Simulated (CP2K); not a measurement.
**PBE/DZVP-MOLOPT-SR-GTH (core potential) run of CH6GeSi (SMILES [CH2]1[SiH2][GeH2]1)**

What is the vertical singlet–triplet gap of CH6GeSi at PBE/DZVP-MOLOPT-SR-GTH (core potential)? 

The calculation is run with CP2K 2026.2.

1 further run of the same task is left out (set aside as unsound or not needed).

## 1. The system as given

CH6GeSi: 9 atoms, total charge 0, spin state singlet. As SMILES, `[CH2]1[SiH2][GeH2]1`. The coordinates come from a PBE0-D4/def2-TZVP relaxation.

Bond lengths: C1–Si2 1.880 Å, C1–Ge3 2.007 Å, Si2–Ge3 2.297 Å, C1–H4 1.087 Å, C1–H5 1.087 Å, Si2–H6 1.482 Å, Si2–H7 1.482 Å, Ge3–H8 1.529 Å, Ge3–H9 1.529 Å. Some angles: C1–Si2–Ge3 56.4°, Si2–C1–Ge3 72.4°, C1–Ge3–Si2 51.3°, C1–Si2–H6 117.1°, C1–Si2–H7 117.1°, Ge3–Si2–H6 121.0°, Ge3–Si2–H7 120.9°, Si2–C1–H4 117.9°, Si2–C1–H5 117.9°, Ge3–C1–H4 115.8°.

## 2. A single-point energy at PBE/DZVP-MOLOPT-SR-GTH (core potential)

The input, job.inp:

```
&GLOBAL
  PROJECT_NAME job
  RUN_TYPE ENERGY
  PRINT_LEVEL MEDIUM
&END
&FORCE_EVAL
  METHOD QUICKSTEP
  &DFT
    BASIS_SET_FILE_NAME BASIS_MOLOPT
    POTENTIAL_FILE_NAME GTH_POTENTIALS
    ! Quickstep
    &QS
      METHOD GPW
      EPS_DEFAULT 1.0E-10
    &END
    ! real-space grids
    &MGRID
      CUTOFF 400
      REL_CUTOFF 50
      NGRIDS 4
    &END
    &POISSON
      PERIODIC NONE
      POISSON_SOLVER MULTIPOLE
    &END
    &SCF
      SCF_GUESS ATOMIC
      EPS_SCF 1.0E-06
      MAX_SCF 50
      &OT
        MINIMIZER DIIS
        PRECONDITIONER FULL_SINGLE_INVERSE
      &END
      &OUTER_SCF
        EPS_SCF 1.0E-06
        MAX_SCF 5
      &END
    &END
    &XC
      &XC_FUNCTIONAL PBE
      &END
    &END
    ! extra output
    &PRINT
      &MOMENTS
        PERIODIC F
        REFERENCE COM
        MAX_MOMENT 1
      &END
      &MO_CUBES
        NLUMO 3
        NHOMO -1
        WRITE_CUBE F
      &END
      &HIRSHFELD OFF
      &END
    &END
  &END
  ! structure
  &SUBSYS
    &CELL
      ABC 10.7 11.6 10.8
      PERIODIC NONE
    &END
    &COORD
      UNIT bohr
      C     -1.3732640     0.1551465    -1.3109030
      Si     1.6771319     1.6620141    -0.2861045
      Ge    -0.0769119    -1.7916493     1.6737304
      H     -3.1133238     1.2029997    -1.0070351
      H     -1.3938620    -0.8566129    -3.0982060
      H      1.5157493     4.2089870     0.8671953
      H      3.8746944     1.3821457    -1.9993302
      H      0.7547566    -4.4928239     1.0744983
      H     -1.6977300    -1.5577012     4.0540295
    &END
    &TOPOLOGY
      &CENTER_COORDINATES
      &END
    &END
    &KIND C
      BASIS_SET DZVP-MOLOPT-SR-GTH-q4
      POTENTIAL GTH-PBE-q4
    &END
    &KIND Si
      BASIS_SET DZVP-MOLOPT-SR-GTH-q4
      POTENTIAL GTH-PBE-q4
    &END
    &KIND Ge
      BASIS_SET DZVP-MOLOPT-SR-GTH-q4
      POTENTIAL GTH-PBE-q4
    &END
    &KIND H
      BASIS_SET DZVP-MOLOPT-SR-GTH-q1
      POTENTIAL GTH-PBE-q1
    &END
  &END
&END
```

Launch:

```sh
$ OMP_NUM_THREADS=1 cp2k.psmp -i job.inp > job.out 2>&1
```

Output, shortened:

```text
CP2K| version string:                                       CP2K version 2026.2
[...]
 GLOBAL| Method name                                                        CP2K
[...]
 GLOBAL| Run type                                                         ENERGY
[...]
 DFT| Spin restricted Kohn-Sham (RKS) calculation                            RKS
 DFT| Multiplicity                                                             1
[...]
 DFT| Charge                                                                   0
[...]
 FUNCTIONAL| PBE:
 QS| Method:                                                                 GPW
[...]
 QS| Density cutoff [a.u.]:                                                200.0
[...]
 QS| Relative density cutoff [a.u.]:                                        25.0
[...]
                             - Atoms:                                          9
[...]
                             - Spherical basis functions:                     69
[...]
 Number of electrons:                                                         18
[...]
     1 OT DIIS     0.80E-01    1.8     0.16290081       -15.3178032054 -1.53E+01
[...]
    24 OT DIIS     0.80E-01    1.9     0.00000078       -16.9880084472 -1.42E-10
  *** SCF run converged in    24 steps ***
[...]
  Overlap energy of the core charge distribution:               0.00000216593783
  Self energy of the core charge distribution:                -40.41420830883008
  Core Hamiltonian energy:                                     11.29434843226559
  Hartree energy:                                              18.32747940176983
  Exchange-correlation energy:                                 -6.19563013837184
  Total energy:                                               -16.98800844722867
[...]
                     Mulliken Population Analysis
 #  Atom  Element  Kind  Atomic population                           Net charge
       1     C        1          4.397336                             -0.397336
       2     Si       2          4.078975                             -0.078975
       3     Ge       3          3.915554                              0.084446
       4     H        4          0.927306                              0.072694
       5     H        4          0.927322                              0.072678
       6     H        4          0.948851                              0.051149
       7     H        4          0.948724                              0.051276
       8     H        4          0.928037                              0.071963
       9     H        4          0.927897                              0.072103
 # Total charge                             18.000000                 -0.000000
[...]
  Dipole moment [Debye]
    X= -0.2928061E+00 Y= -0.2016325E+00 Z= -0.4151585E-01  Total=      0.3579310
[...]
 HOMO - LUMO gap [eV] :    4.634416
 ENERGY| Total FORCE_EVAL ( QS ) energy [hartree]            -16.988008447228665
[...]
```

Run time: 48 s. Hardware: 1 thread of Arm Neoverse V1, shared host; peak memory 1 GiB.

## 3. The triplet at the same level

The input, job.inp:

```
&FORCE_EVAL
  METHOD Quickstep
  &DFT
    BASIS_SET_FILE_NAME BASIS_MOLOPT
    POTENTIAL_FILE_NAME GTH_POTENTIALS
    MULTIPLICITY 3
    SPIN_POLARIZED T
    &QS
      METHOD GPW
      EPS_DEFAULT 1.0E-10
    &END QS
    # plane-wave cutoff in Ry
    &MGRID
      CUTOFF 400
      REL_CUTOFF 50
      NGRIDS 4
    &END MGRID
    # cluster boundary conditions
    &POISSON
      PERIODIC NONE
      POISSON_SOLVER MULTIPOLE
    &END POISSON
    # self-consistent field
    &SCF
      SCF_GUESS ATOMIC
      EPS_SCF 1.0E-05
      MAX_SCF 40
      &OT
        MINIMIZER DIIS
        PRECONDITIONER FULL_ALL
      &END OT
      &OUTER_SCF
        EPS_SCF 1.0E-05
        MAX_SCF 2
      &END OUTER_SCF
    &END SCF
    # functional
    &XC
      &XC_FUNCTIONAL PBE
      &END XC_FUNCTIONAL
    &END XC
    # extra output
    &PRINT
      &MOMENTS
        PERIODIC F
        REFERENCE COM
        MAX_MOMENT 1
      &END MOMENTS
      &MO_CUBES
        NLUMO 2
        NHOMO -1
        WRITE_CUBE F
      &END MO_CUBES
      &HIRSHFELD OFF
      &END HIRSHFELD
    &END PRINT
  &END DFT
  # structure
  &SUBSYS
    &CELL
      ABC 10.7 11.6 10.8
      PERIODIC NONE
    &END CELL
    &COORD
      C      4.421850     5.957200     4.453400
      Si     6.036050     6.754600     4.995700
      Ge     5.107850     4.927000     6.032800
      H      3.501050     6.511700     4.614200
      H      4.410950     5.421800     3.507600
      H      5.950650     8.102400     5.606000
      H      7.198950     6.606500     4.089100
      H      5.547950     3.497600     5.715700
      H      4.250150     5.050800     7.292400
    &END COORD
    &KIND C
      BASIS_SET DZVP-MOLOPT-SR-GTH-q4
      POTENTIAL GTH-PBE-q4
    &END KIND
    &KIND Si
      BASIS_SET DZVP-MOLOPT-SR-GTH-q4
      POTENTIAL GTH-PBE-q4
    &END KIND
    &KIND Ge
      BASIS_SET DZVP-MOLOPT-SR-GTH-q4
      POTENTIAL GTH-PBE-q4
    &END KIND
    &KIND H
      BASIS_SET DZVP-MOLOPT-SR-GTH-q1
      POTENTIAL GTH-PBE-q1
    &END KIND
  &END SUBSYS
&END FORCE_EVAL

&GLOBAL
  PROJECT job
  RUN_TYPE ENERGY
  PRINT_LEVEL MEDIUM
&END GLOBAL
```

Launch:

```sh
$ OMP_NUM_THREADS=1 cp2k.psmp job.inp > job.out
```

Output, shortened:

```text
CP2K| version string:                                       CP2K version 2026.2
[...]
 GLOBAL| Method name                                                        CP2K
[...]
 GLOBAL| Run type                                                         ENERGY
[...]
 DFT| Spin unrestricted (spin-polarized) Kohn-Sham calculation               UKS
 DFT| Multiplicity                                                             3
[...]
 DFT| Charge                                                                   0
[...]
 FUNCTIONAL| PBE:
 QS| Method:                                                                 GPW
[...]
 QS| Density cutoff [a.u.]:                                                200.0
[...]
 QS| Relative density cutoff [a.u.]:                                        25.0
[...]
                             - Atoms:                                          9
[...]
                             - Spherical basis functions:                     69
[...]
 Number of electrons:                                                         10
[...]
     1 OT DIIS     0.15E+00    2.9     0.10130598       -15.2372286567 -1.52E+01
[...]
    14 OT DIIS     0.15E+00    3.3     0.00000717       -16.8390273248 -4.85E-08
  *** SCF run converged in    14 steps ***
[...]
  Overlap energy of the core charge distribution:               0.00000216593872
  Self energy of the core charge distribution:                -40.41420830883008
  Core Hamiltonian energy:                                     11.46489060751196
  Hartree energy:                                              18.31456958660776
  Exchange-correlation energy:                                 -6.20428137603434
  Total energy:                                               -16.83902732480598
[...]
  Dipole moment [Debye]
    X= -0.1073585E+01 Y= -0.1075878E+01 Z=  0.1781329E+00  Total=      1.5303038
[...]
 HOMO - LUMO gap [eV] :    1.786121
 ENERGY| Total FORCE_EVAL ( QS ) energy [hartree]            -16.839027324805976
[...]
```

Run time: 3.1 min. Hardware: 1 thread of Arm Neoverse V1, shared host; peak memory 1.3 GiB.

## 4. Summary of results

At PBE/DZVP-MOLOPT-SR-GTH (core potential):

| quantity | value |
| --- | --- |
| singlet: total energy | -16.98801 Eh |
| singlet: dipole moment | 0.36 D |
| singlet: HOMO energy | -5.41 eV |
| singlet: LUMO energy | -0.77 eV |
| singlet: HOMO–LUMO gap | 4.63 eV |
| triplet: total energy | -16.83903 Eh |
| triplet: dipole moment | 1.53 D |
| triplet: HOMO energy (highest over α and β) | -1.61 eV |
| triplet: ⟨S²⟩ | 2.005 |
| vertical energy of the triplet above the singlet | 4.054 eV |

At this shape the triplet lies 4.05 eV (391 kJ/mol) above the singlet.
